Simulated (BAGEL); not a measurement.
# CH3AlF2Si (SMILES F[Si]1(F)[CH2][AlH]1): HF/6-31G(d) (density fitting with qzvpp-jkfit, spherical functions)

What is the vertical ionisation energy of CH3AlF2Si at HF/6-31G* (density fitting with qzvpp-jkfit, spherical functions)? 

The results are computed with BAGEL 1.2.2.

### 1 Starting point

CH3AlF2Si has 8 atoms, charge 0, and is taken as a singlet. SMILES: `F[Si]1(F)[CH2][AlH]1`. Geometry: relaxed at PBE0-D4/def2-TZVP.

Bond lengths: F1–Si2 1.597 Å, Si2–F3 1.594 Å, Si2–C4 1.856 Å, Si2–Al5 2.326 Å, C4–Al5 1.982 Å, C4–H6 1.090 Å, C4–H7 1.110 Å, Al5–H8 1.583 Å. Some angles: F1–Si2–F3 105.2°, F1–Si2–C4 113.0°, F1–Si2–Al5 117.6°, F3–Si2–C4 118.1°, F3–Si2–Al5 135.7°, C4–Si2–Al5 55.2°, Si2–C4–Al5 74.5°, Si2–Al5–C4 50.3°, Si2–C4–H6 128.6°, Si2–C4–H7 104.0°.

### 2 The energy at HF/6-31G(d) (density fitting with qzvpp-jkfit, spherical functions)

The input, calc.json:

```json
{ "bagel" : [

{
  "title" : "molecule",
  "basis" : "6-31gs.json",
  "df_basis" : "qzvpp-jkfit",
  "angstrom" : true,
  "geometry" : [
    { "atom" : "F", "xyz" : [       0.512500,      -1.279800,       1.912900 ] },
    { "atom" : "Si", "xyz" : [       0.620800,      -0.879800,       0.370200 ] },
    { "atom" : "F", "xyz" : [       2.073100,      -1.353900,      -0.084200 ] },
    { "atom" : "C", "xyz" : [       0.133000,       0.880900,       0.041800 ] },
    { "atom" : "Al", "xyz" : [      -1.330300,      -0.222700,      -0.713100 ] },
    { "atom" : "H", "xyz" : [       0.193300,       1.739000,       0.710900 ] },
    { "atom" : "H", "xyz" : [       0.645500,       1.128500,      -0.911200 ] },
    { "atom" : "H", "xyz" : [      -2.755800,      -0.069300,      -1.383200 ] }
  ]
},

{
  "title" : "hf"
},

{
  "title" : "print",
  "file" : "orbitals.molden",
  "orbitals" : true
}

]}
```

The basis set 6-31G* is read from a file made from the Basis Set Exchange's data (not shown).

Launch:

```bash
$ BAGEL_NUM_THREADS=1 BAGEL calc.json > calc.out
```

Log:

```text
* using 1 threads per process

  ===============================================================
  ===============================================================

  *** Geometry ***

  { "atom" : "F", "xyz" : [      0.968485,     -2.418471,      3.614857 ] },
  { "atom" : "Si", "xyz" : [      1.173142,     -1.662581,      0.699577 ] },
  { "atom" : "F", "xyz" : [      3.917591,     -2.558500,     -0.159115 ] },
  { "atom" : "C", "xyz" : [      0.251334,      1.664660,      0.078991 ] },
  { "atom" : "Al", "xyz" : [     -2.513903,     -0.420842,     -1.347564 ] },
  { "atom" : "H", "xyz" : [      0.365284,      3.286234,      1.343406 ] },
  { "atom" : "H", "xyz" : [      1.219818,      2.132556,     -1.721918 ] },
  { "atom" : "H", "xyz" : [     -5.207707,     -0.130958,     -2.613869 ] },

  Number of auxiliary basis functions:      539

  Since a DF basis is specified, we compute 2- and 3-index integrals:
    o Being stored without compression. Storage requirement is 0.030 GB

  Number of basis functions:       84
  Number of electrons      :       54

    * METHOD: MOLECULE                             0.23

  *** RHF ***

  === Nuclear Repulsion ===
   273.7651703388

      * DIIS with orbital gradients will be used.

  === RHF iteration (6-31gs.json) ===
      0       -769.09690740          0.02082717           0.08
      1       -769.28332739          0.01272139           0.07
      2       -769.36700463          0.00143952           0.07
      3       -769.36948356          0.00049613           0.07
      4       -769.36972232          0.00015197           0.07
      5       -769.36976381          0.00003429           0.07
      6       -769.36976637          0.00000752           0.07
      7       -769.36976647          0.00000312           0.07
      8       -769.36976649          0.00000139           0.07
      9       -769.36976649          0.00000058           0.07
     10       -769.36976649          0.00000025           0.07
     11       -769.36976649          0.00000009           0.07
     12       -769.36976649          0.00000004           0.07
     13       -769.36976649          0.00000001           0.07
     14       -769.36976649          0.00000000           0.07
    * SCF iteration converged.

    * Permanent dipole moment:
           (    0.882531,    -0.462950,     0.668891) a.u.

    * METHOD: HF                                   1.25

    * METHOD: PRINT                                0.01

  ===============================================================
```

Wall time 1.7 s (1 thread of Intel Xeon 6975P-C (Granite Rapids), shared host); peak memory 0.14 GiB.

### 3 The doublet cation, same level

The input, job.json:

```json
{ "bagel": [

{
  "title": "molecule",
  "basis": "6-31gs.json",
  "df_basis": "qzvpp-jkfit",
  "angstrom": "true",
  "geometry": [
    { "atom": "F", "xyz": [    0.512500,   -1.279800,    1.912900 ] },
    { "atom": "Si", "xyz": [    0.620800,   -0.879800,    0.370200 ] },
    { "atom": "F", "xyz": [    2.073100,   -1.353900,   -0.084200 ] },
    { "atom": "C", "xyz": [    0.133000,    0.880900,    0.041800 ] },
    { "atom": "Al", "xyz": [   -1.330300,   -0.222700,   -0.713100 ] },
    { "atom": "H", "xyz": [    0.193300,    1.739000,    0.710900 ] },
    { "atom": "H", "xyz": [    0.645500,    1.128500,   -0.911200 ] },
    { "atom": "H", "xyz": [   -2.755800,   -0.069300,   -1.383200 ] }
  ]
},
{
  "title": "uhf",
  "charge": 1,
  "nopen": 1
},
{
  "title": "print",
  "file": "orbitals.molden",
  "orbitals": "true"
}

]}
```

The basis set 6-31G* is read from a file made from the Basis Set Exchange's data (not shown).

Launch:

```bash
$ BAGEL_NUM_THREADS=1 BAGEL job.json > job.out
```

Log:

```text
* using 1 threads per process

  ===============================================================
  ===============================================================

  *** Geometry ***

  { "atom" : "F", "xyz" : [      0.968485,     -2.418471,      3.614857 ] },
  { "atom" : "Si", "xyz" : [      1.173142,     -1.662581,      0.699577 ] },
  { "atom" : "F", "xyz" : [      3.917591,     -2.558500,     -0.159115 ] },
  { "atom" : "C", "xyz" : [      0.251334,      1.664660,      0.078991 ] },
  { "atom" : "Al", "xyz" : [     -2.513903,     -0.420842,     -1.347564 ] },
  { "atom" : "H", "xyz" : [      0.365284,      3.286234,      1.343406 ] },
  { "atom" : "H", "xyz" : [      1.219818,      2.132556,     -1.721918 ] },
  { "atom" : "H", "xyz" : [     -5.207707,     -0.130958,     -2.613869 ] },

  Number of auxiliary basis functions:      539

  Since a DF basis is specified, we compute 2- and 3-index integrals:
    o Being stored without compression. Storage requirement is 0.030 GB

  Number of basis functions:       84
  Number of electrons      :       54

    * METHOD: MOLECULE                             0.23

  *** Open-shell HF ***

  === Nuclear Repulsion ===
   273.7651703388

      * DIIS with orbital gradients will be used.

  === UHF iteration (6-31gs.json) ===
      0       -768.79521593          0.04237275           0.15
      1       -768.98137659          0.02760833           0.14
      2       -769.04221064          0.01707505           0.15
      3       -769.07916373          0.00110561           0.15
      4       -769.07978906          0.00049242           0.15
      5       -769.07993310          0.00022332           0.14
      6       -769.08002431          0.00016843           0.15
      7       -769.08010956          0.00012409           0.14
      8       -769.08018446          0.00006782           0.14
      9       -769.08020439          0.00002786           0.14
     10       -769.08020572          0.00001449           0.15
     11       -769.08020600          0.00000723           0.14
     12       -769.08020620          0.00000252           0.14
     13       -769.08020623          0.00000133           0.14
     14       -769.08020624          0.00000085           0.14
     15       -769.08020624          0.00000039           0.14
     16       -769.08020625          0.00000019           0.14
     17       -769.08020625          0.00000011           0.14
     18       -769.08020625          0.00000006           0.14
     19       -769.08020625          0.00000003           0.14
     20       -769.08020625          0.00000002           0.14
     21       -769.08020625          0.00000001           0.14
     22       -769.08020625          0.00000001           0.14
     23       -769.08020625          0.00000001           0.14
    * SCF iteration converged.

    * S^2 (UHF) is 0.7596

    * Permanent dipole moment:
           (    2.044029,    -0.563795,     1.593209) a.u.

    * METHOD: UHF                                  3.58

    * METHOD: PRINT                                0.01

  ===============================================================
```

Wall time 4.2 s (1 thread of Intel Xeon 6975P-C (Granite Rapids), shared host); peak memory 0.14 GiB.

### 4 Outcome

Level: HF/6-31G* (density fitting with qzvpp-jkfit, spherical functions).

```
                                          quantity          value
                   singlet CH3AlF2Si: total energy  -769.36977 Eh
                  singlet CH3AlF2Si: dipole moment         3.05 D
                    singlet CH3AlF2Si: HOMO energy       -8.84 eV
                    singlet CH3AlF2Si: LUMO energy        0.67 eV
                  singlet CH3AlF2Si: HOMO–LUMO gap        9.50 eV
                      doublet cation: total energy  -769.08021 Eh
                              doublet cation: ⟨S²⟩          0.760
vertical ionisation energy (to the doublet cation)       7.879 eV
```

In words: Removing an electron at fixed nuclei costs 7.88 eV (760 kJ/mol). The negative HOMO energy of the first species, 8.84 eV, lies 0.96 eV above that difference.
